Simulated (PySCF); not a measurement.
# C3H10Si2: core binding energies at several levels of theory

How much do the core binding energies of C3H10Si2 (`C[SiH]1C[SiH2]C1`) depend on the level of theory, and what does each level cost?

Programs: PySCF 2.14.0, with density-fitted response routines of our own. Each step states its level of theory. These are calculated values for one molecule in the gas phase, unless marked as measured. Atoms count from 0, in the outputs and in this text.

## (1) The starting structure

15 atoms, charge 0, multiplicity 1; geometry from: GFN2-xTB. The atoms were then displaced at random by about 0.01 Å, so the start is not that level's minimum.

Bonds of the start (Å): C0–Si1 1.91, Si1–C2 1.94, C2–Si3 1.90, Si3–C4 1.88, C4–Si1 1.92, C0–H5 1.05, C0–H6 1.10, C0–H7 1.10, Si1–H8 1.49, C2–H9 1.09, C2–H10 1.07, Si3–H11 1.49, Si3–H12 1.49, C4–H13 1.11, C4–H14 1.08.

## (2) Optimising the geometry at PBE0-D3(BJ)/def2-SVP

What the job is given:

```
{"job": {"xc": "PBE0", "basis": "def2-SVP", "d3": "d3bj", "grid": 1, "shake": 0.01, "kind": "geom"}, "charge": 0, "multiplicity": 1}
C      2.151020    -0.325120    -0.532550
Si     0.620030    -0.346550     0.614550
C     -0.946560    -1.170510    -0.167520
Si    -1.848120     0.496960    -0.202730
C     -0.371340     1.295820     0.648920
H      2.543920    -1.287390    -0.675240
H      1.871180     0.082650    -1.515590
H      2.930490     0.339700    -0.140540
H      1.008570    -0.860420     1.955710
H     -1.389270    -1.926220     0.482000
H     -0.779560    -1.634460    -1.120830
H     -3.113050     0.514740     0.591500
H     -2.175470     1.012580    -1.558120
H     -0.592030     1.670530     1.668820
H      0.074850     2.120320     0.117030
```

On the command line:

```
$ OMP_NUM_THREADS=1 python probes_run.py task.json out
```

One launch serves the whole session: the jobs run in the order shown.

The log of the run:

```text
step   0  E = -698.68177054  max force = 0.036983
step   1  E = -698.68722690  max force = 0.007996
step   2  E = -698.68799457  max force = 0.002112
step   3  E = -698.68806967  max force = 0.001038
step   4  E = -698.68808429  max force = 0.000320
optimisation converged
```

Run time: 56 s. Hardware: 1 thread of Arm Neoverse N1, shared host; peak memory 0.51 GiB.

The steps of the relaxation:

```csv
step,energy from step 0 (eV),largest force component (eV/Å)
0,0.0000,1.9017
1,-0.1485,0.4112
2,-0.1694,0.1086
3,-0.1714,0.0534
4,-0.1718,0.0165
```

Close pairs (by a distance rule), those that changed most:

```csv
bond,before (Å),after (Å),change (Å)
C0–H5,1.049,1.101,+0.052
C0–Si1,1.913,1.876,-0.037
C2–H10,1.073,1.101,+0.028
Si1–C2,1.935,1.909,-0.026
C4–H14,1.078,1.101,+0.023
Si3–C4,1.883,1.904,+0.021
Si1–H8,1.488,1.499,+0.011
C2–H9,1.090,1.101,+0.011
```

The end geometry stands in the next job.

```csv
at the end point,value
point group (found at 0.08 Å tolerance),Cs
"rotational constants (GHz, main isotopes)","5.391, 2.185, 1.917"
dipole moment (D),0.73
```

## (3) Core-electron binding energies: SCAN, X2C

What the job is given:

```
{"job": {"kind": "xps"}, "charge": 0, "multiplicity": 1}
C      1.962305    -0.209560    -0.881519
Si     0.689877    -0.318592     0.492801
C     -0.898786    -1.240008    -0.028454
Si    -1.819959     0.421491     0.098537
C     -0.273069     1.305582     0.769718
H      2.390192    -1.200122    -1.099538
H      1.496722     0.170976    -1.804444
H      2.786811     0.467987    -0.610129
H      1.317612    -0.861739     1.740510
H     -1.243792    -2.002123     0.687328
H     -0.872205    -1.697407    -1.029399
H     -2.987414     0.416292     1.035477
H     -2.274029     0.947638    -1.227264
H     -0.356821     1.604217     1.826477
H      0.075435     2.176830     0.194503
```

Method: delta-SCF UKS SCAN, pcX-2 on the ionised atom, pcseg-1 elsewhere, spin-free X2C.

The log of the run:

```text
ground state, core basis on atom 0 (C), 159 functions
  cycle   1  E = -700.25678157  |g| = 6.85e-01
  cycle   2  E = -700.12034659  |g| = 9.40e-01
  cycle   3  E = -700.37932817  |g| = 7.35e-02
  cycle   4  E = -700.38097070  |g| = 3.30e-02
  cycle   5  E = -700.38125502  |g| = 9.36e-03
  cycle   6  E = -700.38127922  |g| = 3.41e-03
  cycle   7  E = -700.38128146  |g| = 6.70e-04
  cycle   8  E = -700.38127980  |g| = 1.06e-04
  E(ground) = -700.45032214 Eh
hole in C 1s of atom 0
  cycle   1  E = -689.15072694  |g| = 1.50e+00
  cycle   2  E = -688.56477561  |g| = 1.74e+00
  cycle   3  E = -689.67585665  |g| = 3.20e-01
  cycle   4  E = -689.71065141  |g| = 1.35e-01
  cycle   5  E = -689.72042614  |g| = 4.30e-02
  cycle   6  E = -689.72134763  |g| = 9.20e-03
  cycle   7  E = -689.72138904  |g| = 4.54e-03
  cycle   8  E = -689.72140617  |g| = 9.87e-04
  cycle   9  E = -689.72140701  |g| = 5.22e-04
  cycle  10  E = -689.72140683  |g| = 1.85e-04
  E(ion) = -689.78933534 Eh   <S^2> = 0.7675   hole on atom = 1.000   binding energy = 290.100 eV
ground state, core basis on atom 1 (Si), 170 functions
  cycle   1  E = -700.47834783  |g| = 2.87e-01
  cycle   2  E = -700.47836586  |g| = 3.94e-02
  cycle   3  E = -700.47828651  |g| = 3.47e-02
  cycle   4  E = -700.47854405  |g| = 7.20e-03
  cycle   5  E = -700.47856011  |g| = 7.42e-04
  cycle   6  E = -700.47856001  |g| = 1.30e-04
  E(ground) = -700.50648359 Eh
hole in Si 1s of atom 1
  cycle   1  E = -631.56286611  |g| = 4.35e+00
  cycle   2  E = -631.56961735  |g| = 2.20e+00
  cycle   3  E = -632.20007042  |g| = 8.23e-01
  cycle   4  E = -632.59330695  |g| = 2.55e-01
  cycle   5  E = -632.63083765  |g| = 4.88e-02
  cycle   6  E = -632.63106903  |g| = 4.16e-02
  cycle   7  E = -632.63206860  |g| = 5.91e-03
  cycle   8  E = -632.63208350  |g| = 2.79e-03
  cycle   9  E = -632.63208739  |g| = 5.72e-04
  cycle  10  E = -632.63208773  |g| = 2.13e-04
  E(ion) = -632.66758138 Eh   <S^2> = 0.7525   hole on atom = 1.000   binding energy = 1845.991 eV
hole in Si 2p of atom 1
  cycle   1  E = -696.22324500  |g| = 1.24e+00
  cycle   2  E = -695.99732968  |g| = 1.20e+00
  cycle   3  E = -696.50870357  |g| = 2.76e-01
  cycle   4  E = -696.55472076  |g| = 7.10e-02
  cycle   5  E = -696.55690311  |g| = 3.72e-02
  cycle   6  E = -696.55769841  |g| = 5.94e-03
  cycle   7  E = -696.55771466  |g| = 2.54e-03
  cycle   8  E = -696.55771879  |g| = 5.57e-04
  cycle   9  E = -696.55771971  |g| = 1.29e-04
  E(ion) = -696.59660321 Eh   <S^2> = 0.7520   hole on atom = 1.003   binding energy = 106.393 eV
  2p3/2 = 106.178 eV   2p1/2 = 106.801 eV
ground state, core basis on atom 2 (C), 159 functions
  cycle   1  E = -700.38271386  |g| = 6.07e-02
  cycle   2  E = -700.38268111  |g| = 2.63e-02
  cycle   3  E = -700.38276765  |g| = 2.00e-02
  cycle   4  E = -700.38287767  |g| = 4.29e-03
  cycle   5  E = -700.38288502  |g| = 3.18e-04
  E(ground) = -700.45226936 Eh
hole in C 1s of atom 2
  cycle   1  E = -689.16347734  |g| = 1.51e+00
  cycle   2  E = -688.40918434  |g| = 1.86e+00
  cycle   3  E = -689.70186226  |g| = 3.37e-01
  cycle   4  E = -689.74522639  |g| = 1.15e-01
  cycle   5  E = -689.75115957  |g| = 4.58e-02
  cycle   6  E = -689.75222280  |g| = 9.66e-03
  cycle   7  E = -689.75226447  |g| = 5.69e-03
  cycle   8  E = -689.75228484  |g| = 1.38e-03
  cycle   9  E = -689.75228586  |g| = 7.59e-04
  cycle  10  E = -689.75228570  |g| = 2.33e-04
  E(ion) = -689.82020803 Eh   <S^2> = 0.7687   hole on atom = 1.000   binding energy = 289.313 eV
ground state, core basis on atom 3 (Si), 170 functions
  cycle   1  E = -700.47686787  |g| = 2.87e-01
  cycle   2  E = -700.47692044  |g| = 3.69e-02
  cycle   3  E = -700.47686882  |g| = 3.01e-02
  cycle   4  E = -700.47702685  |g| = 8.88e-03
  cycle   5  E = -700.47705078  |g| = 1.03e-03
  cycle   6  E = -700.47705141  |g| = 1.08e-04
  E(ground) = -700.50501698 Eh
hole in Si 1s of atom 3
  cycle   1  E = -631.55971545  |g| = 4.35e+00
  cycle   2  E = -631.63608174  |g| = 2.15e+00
  cycle   3  E = -632.25388532  |g| = 7.63e-01
  cycle   4  E = -632.58400107  |g| = 2.59e-01
  cycle   5  E = -632.62242903  |g| = 7.27e-02
  cycle   6  E = -632.62461237  |g| = 3.87e-02
  cycle   7  E = -632.62543527  |g| = 6.87e-03
  cycle   8  E = -632.62545245  |g| = 3.90e-03
  cycle   9  E = -632.62546264  |g| = 6.97e-04
  cycle  10  E = -632.62546389  |g| = 2.16e-04
  E(ion) = -632.66129423 Eh   <S^2> = 0.7526   hole on atom = 1.000   binding energy = 1846.122 eV
hole in Si 2p of atom 3
  cycle   1  E = -696.21931432  |g| = 1.24e+00
  cycle   2  E = -696.03731270  |g| = 1.15e+00
  cycle   3  E = -696.50555544  |g| = 2.62e-01
  cycle   4  E = -696.54671027  |g| = 8.73e-02
  cycle   5  E = -696.55017530  |g| = 4.35e-02
  cycle   6  E = -696.55128170  |g| = 6.04e-03
  cycle   7  E = -696.55129683  |g| = 3.28e-03
  cycle   8  E = -696.55130171  |g| = 8.40e-04
  cycle   9  E = -696.55130265  |g| = 2.88e-04
  E(ion) = -696.59055908 Eh   <S^2> = 0.7530   hole on atom = 1.003   binding energy = 106.518 eV
  2p3/2 = 106.321 eV   2p1/2 = 106.945 eV
```

Run time: 79 s. Hardware: 1 thread of Arm Neoverse N1, shared host; peak memory 0.63 GiB.

The holes in one table. −ε is the ground-state orbital energy:

```csv
hole,stands for,environment,ΔSCF (eV; 2p as the shell's mean),−ε (eV),⟨S²⟩
C1s on C0,C0,methyl carbon bonded to Si,290.10,273.2,0.767
Si1s on Si1,Si1,"silicon bonded to 3 C, H, in a 4-membered ring",1845.99,1793.1,0.752
Si2p on Si1,Si1,"silicon bonded to 3 C, H, in a 4-membered ring",106.39,95.9,0.752
C1s on C2,"C2, C4",sp3 CH2 bonded to 2 Si,289.31,272.9,0.769
Si1s on Si3,Si3,"silicon bonded to 2 C, 2 H, in a 4-membered ring",1846.12,1793.1,0.753
Si2p on Si3,Si3,"silicon bonded to 2 C, 2 H, in a 4-membered ring",106.53,95.9,0.753
```

Each hole run stands for the others of its class of like atoms.

With the spin-orbit splitting: Si1 2p3/2 106.18, 2p1/2 106.80 eV; Si3 2p3/2 106.32, 2p1/2 106.94 eV. The table gives each 2p level as the mean over the whole 2p shell (two parts 2p3/2, one part 2p1/2), which differs a little from the single hole in the log.

## (4) Core holes by ΔSCF: B3LYP, X2C

Same as in step 3 but for these lines:

```diff
@@ -1,2 +1,2 @@
-{"job": {"kind": "xps"}, "charge": 0, "multiplicity": 1}
+{"job": {"kind": "xps", "xc": "B3LYP"}, "charge": 0, "multiplicity": 1}
 C      1.962305    -0.209560    -0.881519
```

With the program's defaults for keys left out, this is: delta-SCF UKS B3LYP, pcX-2 on the ionised atom, pcseg-1 elsewhere, spin-free X2C.

The log of the run:

```text
ground state, core basis on atom 0 (C), 159 functions
  cycle   1  E = -700.41277795  |g| = 5.81e-01
  cycle   2  E = -700.34970034  |g| = 7.36e-01
  cycle   3  E = -700.49931934  |g| = 4.98e-02
  cycle   4  E = -700.49997338  |g| = 2.49e-02
  cycle   5  E = -700.50013403  |g| = 5.27e-03
  cycle   6  E = -700.50013810  |g| = 1.33e-03
  cycle   7  E = -700.50014099  |g| = 1.26e-04
  E(ground) = -700.49993983 Eh
hole in C 1s of atom 0
  cycle   1  E = -689.27345003  |g| = 1.51e+00
  cycle   2  E = -688.81845617  |g| = 1.68e+00
  cycle   3  E = -689.80793257  |g| = 2.57e-01
  cycle   4  E = -689.83201788  |g| = 8.97e-02
  cycle   5  E = -689.83619885  |g| = 2.52e-02
  cycle   6  E = -689.83653598  |g| = 3.81e-03
  cycle   7  E = -689.83654502  |g| = 1.51e-03
  cycle   8  E = -689.83654737  |g| = 5.15e-04
  cycle   9  E = -689.83654757  |g| = 1.64e-04
  E(ion) = -689.83638437 Eh   <S^2> = 0.7597   hole on atom = 1.000   binding energy = 290.170 eV
ground state, core basis on atom 1 (Si), 170 functions
  cycle   1  E = -700.56951311  |g| = 1.64e-01
  cycle   2  E = -700.56960038  |g| = 3.69e-02
  cycle   3  E = -700.56965702  |g| = 2.16e-02
  cycle   4  E = -700.56973616  |g| = 4.23e-03
  cycle   5  E = -700.56974343  |g| = 8.63e-04
  cycle   6  E = -700.56974254  |g| = 3.78e-05
  E(ground) = -700.56991230 Eh
hole in Si 1s of atom 1
  cycle   1  E = -631.69183043  |g| = 4.39e+00
  cycle   2  E = -631.89475935  |g| = 2.09e+00
  cycle   3  E = -632.50709214  |g| = 6.89e-01
  cycle   4  E = -632.75151601  |g| = 2.19e-01
  cycle   5  E = -632.77920688  |g| = 4.03e-02
  cycle   6  E = -632.77988904  |g| = 1.95e-02
  cycle   7  E = -632.78009171  |g| = 2.16e-03
  cycle   8  E = -632.78009411  |g| = 8.68e-04
  cycle   9  E = -632.78009543  |g| = 1.50e-04
  E(ion) = -632.78021730 Eh   <S^2> = 0.7519   hole on atom = 1.000   binding energy = 1844.652 eV
hole in Si 2p of atom 1
  cycle   1  E = -696.32144349  |g| = 1.24e+00
  cycle   2  E = -696.23021909  |g| = 1.09e+00
  cycle   3  E = -696.63417736  |g| = 2.03e-01
  cycle   4  E = -696.65831295  |g| = 5.57e-02
  cycle   5  E = -696.65968189  |g| = 2.61e-02
  cycle   6  E = -696.66006330  |g| = 2.15e-03
  cycle   7  E = -696.66006451  |g| = 1.11e-03
  cycle   8  E = -696.66006469  |g| = 3.33e-04
  E(ion) = -696.66018068 Eh   <S^2> = 0.7523   hole on atom = 1.002   binding energy = 106.389 eV
  2p3/2 = 106.177 eV   2p1/2 = 106.795 eV
ground state, core basis on atom 2 (C), 159 functions
  cycle   1  E = -700.50130304  |g| = 4.41e-02
  cycle   2  E = -700.50127572  |g| = 2.12e-02
  cycle   3  E = -700.50133567  |g| = 1.57e-02
  cycle   4  E = -700.50140258  |g| = 2.54e-03
  cycle   5  E = -700.50140599  |g| = 1.68e-04
  E(ground) = -700.50141778 Eh
hole in C 1s of atom 2
  cycle   1  E = -689.28790718  |g| = 1.52e+00
  cycle   2  E = -688.67688201  |g| = 1.80e+00
  cycle   3  E = -689.83685217  |g| = 2.69e-01
  cycle   4  E = -689.86523363  |g| = 7.99e-02
  cycle   5  E = -689.86816212  |g| = 2.88e-02
  cycle   6  E = -689.86859917  |g| = 4.13e-03
  cycle   7  E = -689.86860838  |g| = 2.15e-03
  cycle   8  E = -689.86861178  |g| = 7.75e-04
  cycle   9  E = -689.86861174  |g| = 3.33e-04
  E(ion) = -689.86865280 Eh   <S^2> = 0.7604   hole on atom = 1.000   binding energy = 289.332 eV
ground state, core basis on atom 3 (Si), 170 functions
  cycle   1  E = -700.56809748  |g| = 1.65e-01
  cycle   2  E = -700.56818441  |g| = 3.72e-02
  cycle   3  E = -700.56823059  |g| = 2.25e-02
  cycle   4  E = -700.56831435  |g| = 6.05e-03
  cycle   5  E = -700.56832315  |g| = 8.50e-04
  cycle   6  E = -700.56832487  |g| = 5.44e-05
  E(ground) = -700.56852689 Eh
hole in Si 1s of atom 3
  cycle   1  E = -631.68851616  |g| = 4.39e+00
  cycle   2  E = -631.95131319  |g| = 2.05e+00
  cycle   3  E = -632.54315851  |g| = 6.38e-01
  cycle   4  E = -632.74490133  |g| = 2.19e-01
  cycle   5  E = -632.77224666  |g| = 5.61e-02
  cycle   6  E = -632.77389000  |g| = 1.53e-02
  cycle   7  E = -632.77401081  |g| = 2.67e-03
  cycle   8  E = -632.77401479  |g| = 9.14e-04
  cycle   9  E = -632.77401499  |g| = 1.76e-04
  E(ion) = -632.77420274 Eh   <S^2> = 0.7519   hole on atom = 1.000   binding energy = 1844.778 eV
hole in Si 2p of atom 3
  cycle   1  E = -696.31828460  |g| = 1.23e+00
  cycle   2  E = -696.26577670  |g| = 1.05e+00
  cycle   3  E = -696.63175062  |g| = 1.89e-01
  cycle   4  E = -696.65216009  |g| = 6.65e-02
  cycle   5  E = -696.65419450  |g| = 2.97e-02
  cycle   6  E = -696.65469177  |g| = 2.43e-03
  cycle   7  E = -696.65469392  |g| = 1.18e-03
  cycle   8  E = -696.65469420  |g| = 3.87e-04
  E(ion) = -696.65489297 Eh   <S^2> = 0.7528   hole on atom = 1.002   binding energy = 106.495 eV
  2p3/2 = 106.296 eV   2p1/2 = 106.915 eV
```

Run time: 95 s. Hardware: 1 thread of Arm Neoverse N1, shared host; peak memory 0.68 GiB.

The holes in one table. −ε is the ground-state orbital energy:

```csv
hole,stands for,environment,ΔSCF (eV; 2p as the shell's mean),−ε (eV),⟨S²⟩
C1s on C0,C0,methyl carbon bonded to Si,290.17,276.6,0.760
Si1s on Si1,Si1,"silicon bonded to 3 C, H, in a 4-membered ring",1844.65,1802.6,0.752
Si2p on Si1,Si1,"silicon bonded to 3 C, H, in a 4-membered ring",106.38,98.5,0.752
C1s on C2,"C2, C4",sp3 CH2 bonded to 2 Si,289.33,276.2,0.760
Si1s on Si3,Si3,"silicon bonded to 2 C, 2 H, in a 4-membered ring",1844.78,1802.7,0.752
Si2p on Si3,Si3,"silicon bonded to 2 C, 2 H, in a 4-membered ring",106.50,98.6,0.753
```

Each hole run stands for the others of its class of like atoms.

With the spin-orbit splitting: Si1 2p3/2 106.18, 2p1/2 106.80 eV; Si3 2p3/2 106.30, 2p1/2 106.92 eV. The table gives each 2p level as the mean over the whole 2p shell (two parts 2p3/2, one part 2p1/2), which differs a little from the single hole in the log.

## (5) Core-electron binding energies: PBE0, X2C

Same as in step 4 but for these lines:

```diff
@@ -1,2 +1,2 @@
-{"job": {"kind": "xps", "xc": "B3LYP"}, "charge": 0, "multiplicity": 1}
+{"job": {"kind": "xps", "xc": "PBE0"}, "charge": 0, "multiplicity": 1}
 C      1.962305    -0.209560    -0.881519
```

With the program's defaults for keys left out, this is: delta-SCF UKS PBE0, pcX-2 on the ionised atom, pcseg-1 elsewhere, spin-free X2C.

The log of the run:

```text
ground state, core basis on atom 0 (C), 159 functions
  cycle   1  E = -699.99339154  |g| = 4.94e-01
  cycle   2  E = -699.96555763  |g| = 5.77e-01
  cycle   3  E = -700.05661360  |g| = 3.68e-02
  cycle   4  E = -700.05694857  |g| = 1.97e-02
  cycle   5  E = -700.05705005  |g| = 3.43e-03
  cycle   6  E = -700.05705224  |g| = 9.21e-04
  cycle   7  E = -700.05705302  |g| = 1.04e-04
  E(ground) = -700.05700373 Eh
hole in C 1s of atom 0
  cycle   1  E = -688.85023170  |g| = 1.51e+00
  cycle   2  E = -688.52836087  |g| = 1.56e+00
  cycle   3  E = -689.38756222  |g| = 2.43e-01
  cycle   4  E = -689.41009152  |g| = 7.46e-02
  cycle   5  E = -689.41298234  |g| = 2.11e-02
  cycle   6  E = -689.41322321  |g| = 3.46e-03
  cycle   7  E = -689.41323260  |g| = 1.55e-03
  cycle   8  E = -689.41323417  |g| = 5.39e-04
  cycle   9  E = -689.41323492  |g| = 1.51e-04
  E(ion) = -689.41319859 Eh   <S^2> = 0.7628   hole on atom = 1.000   binding energy = 289.633 eV
ground state, core basis on atom 1 (Si), 170 functions
  cycle   1  E = -700.12612978  |g| = 2.09e-01
  cycle   2  E = -700.12618636  |g| = 2.91e-02
  cycle   3  E = -700.12620003  |g| = 2.22e-02
  cycle   4  E = -700.12629845  |g| = 3.81e-03
  cycle   5  E = -700.12630294  |g| = 6.20e-04
  cycle   6  E = -700.12630262  |g| = 4.31e-05
  E(ground) = -700.12655044 Eh
hole in Si 1s of atom 1
  cycle   1  E = -631.27964893  |g| = 4.39e+00
  cycle   2  E = -631.61224293  |g| = 1.95e+00
  cycle   3  E = -632.15370200  |g| = 6.12e-01
  cycle   4  E = -632.34653763  |g| = 1.85e-01
  cycle   5  E = -632.36645555  |g| = 2.89e-02
  cycle   6  E = -632.36679820  |g| = 1.45e-02
  cycle   7  E = -632.36691041  |g| = 1.50e-03
  cycle   8  E = -632.36691226  |g| = 6.55e-04
  cycle   9  E = -632.36691219  |g| = 1.59e-04
  E(ion) = -632.36710954 Eh   <S^2> = 0.7520   hole on atom = 1.000   binding energy = 1843.828 eV
hole in Si 2p of atom 1
  cycle   1  E = -695.89180700  |g| = 1.23e+00
  cycle   2  E = -695.86139036  |g| = 1.01e+00
  cycle   3  E = -696.20745840  |g| = 1.86e-01
  cycle   4  E = -696.22789448  |g| = 4.65e-02
  cycle   5  E = -696.22890034  |g| = 1.98e-02
  cycle   6  E = -696.22911864  |g| = 1.81e-03
  cycle   7  E = -696.22912082  |g| = 9.44e-04
  cycle   8  E = -696.22912144  |g| = 3.09e-04
  E(ion) = -696.22933412 Eh   <S^2> = 0.7527   hole on atom = 1.002   binding energy = 106.049 eV
  2p3/2 = 105.849 eV   2p1/2 = 106.466 eV
ground state, core basis on atom 2 (C), 159 functions
  cycle   1  E = -700.05867390  |g| = 5.86e-02
  cycle   2  E = -700.05866774  |g| = 1.62e-02
  cycle   3  E = -700.05866590  |g| = 1.66e-02
  cycle   4  E = -700.05874010  |g| = 1.55e-03
  cycle   5  E = -700.05874151  |g| = 1.29e-04
  E(ground) = -700.05888525 Eh
hole in C 1s of atom 2
  cycle   1  E = -688.86217989  |g| = 1.52e+00
  cycle   2  E = -688.39132289  |g| = 1.68e+00
  cycle   3  E = -689.41339811  |g| = 2.59e-01
  cycle   4  E = -689.44049948  |g| = 6.97e-02
  cycle   5  E = -689.44276675  |g| = 2.43e-02
  cycle   6  E = -689.44307986  |g| = 3.77e-03
  cycle   7  E = -689.44308942  |g| = 2.07e-03
  cycle   8  E = -689.44309358  |g| = 8.00e-04
  cycle   9  E = -689.44309442  |g| = 3.30e-04
  E(ion) = -689.44322567 Eh   <S^2> = 0.7639   hole on atom = 1.000   binding energy = 288.867 eV
ground state, core basis on atom 3 (Si), 170 functions
  cycle   1  E = -700.12463761  |g| = 2.09e-01
  cycle   2  E = -700.12468091  |g| = 2.99e-02
  cycle   3  E = -700.12466581  |g| = 2.53e-02
  cycle   4  E = -700.12480239  |g| = 5.17e-03
  cycle   5  E = -700.12480858  |g| = 5.45e-04
  cycle   6  E = -700.12480946  |g| = 5.31e-05
  E(ground) = -700.12509241 Eh
hole in Si 1s of atom 3
  cycle   1  E = -631.27639183  |g| = 4.39e+00
  cycle   2  E = -631.66465762  |g| = 1.91e+00
  cycle   3  E = -632.18535046  |g| = 5.60e-01
  cycle   4  E = -632.34089198  |g| = 1.83e-01
  cycle   5  E = -632.36026477  |g| = 4.15e-02
  cycle   6  E = -632.36115713  |g| = 1.15e-02
  cycle   7  E = -632.36122868  |g| = 1.88e-03
  cycle   8  E = -632.36122981  |g| = 6.87e-04
  cycle   9  E = -632.36122931  |g| = 1.84e-04
  E(ion) = -632.36149694 Eh   <S^2> = 0.7520   hole on atom = 1.000   binding energy = 1843.941 eV
hole in Si 2p of atom 3
  cycle   1  E = -695.88811998  |g| = 1.23e+00
  cycle   2  E = -695.89487943  |g| = 9.65e-01
  cycle   3  E = -696.20476464  |g| = 1.70e-01
  cycle   4  E = -696.22159184  |g| = 5.48e-02
  cycle   5  E = -696.22300274  |g| = 2.37e-02
  cycle   6  E = -696.22331787  |g| = 2.08e-03
  cycle   7  E = -696.22332062  |g| = 1.05e-03
  cycle   8  E = -696.22332234  |g| = 4.17e-04
  E(ion) = -696.22359608 Eh   <S^2> = 0.7535   hole on atom = 1.002   binding energy = 106.165 eV
  2p3/2 = 105.966 eV   2p1/2 = 106.582 eV
```

Wall time 91 s (1 thread of Arm Neoverse N1, shared host); peak memory 0.68 GiB.

The holes in one table. −ε is the ground-state orbital energy:

```csv
hole,stands for,environment,ΔSCF (eV; 2p as the shell's mean),−ε (eV),⟨S²⟩
C1s on C0,C0,methyl carbon bonded to Si,289.63,278.0,0.763
Si1s on Si1,Si1,"silicon bonded to 3 C, H, in a 4-membered ring",1843.83,1806.4,0.752
Si2p on Si1,Si1,"silicon bonded to 3 C, H, in a 4-membered ring",106.05,99.2,0.753
C1s on C2,"C2, C4",sp3 CH2 bonded to 2 Si,288.87,277.7,0.764
Si1s on Si3,Si3,"silicon bonded to 2 C, 2 H, in a 4-membered ring",1843.94,1806.4,0.752
Si2p on Si3,Si3,"silicon bonded to 2 C, 2 H, in a 4-membered ring",106.17,99.3,0.754
```

Each hole run stands for the others of its class of like atoms.

With the spin-orbit splitting: Si1 2p3/2 105.85, 2p1/2 106.47 eV; Si3 2p3/2 105.97, 2p1/2 106.58 eV. The table gives each 2p level as the mean over the whole 2p shell (two parts 2p3/2, one part 2p1/2), which differs a little from the single hole in the log.

[end of part 1 of 3]
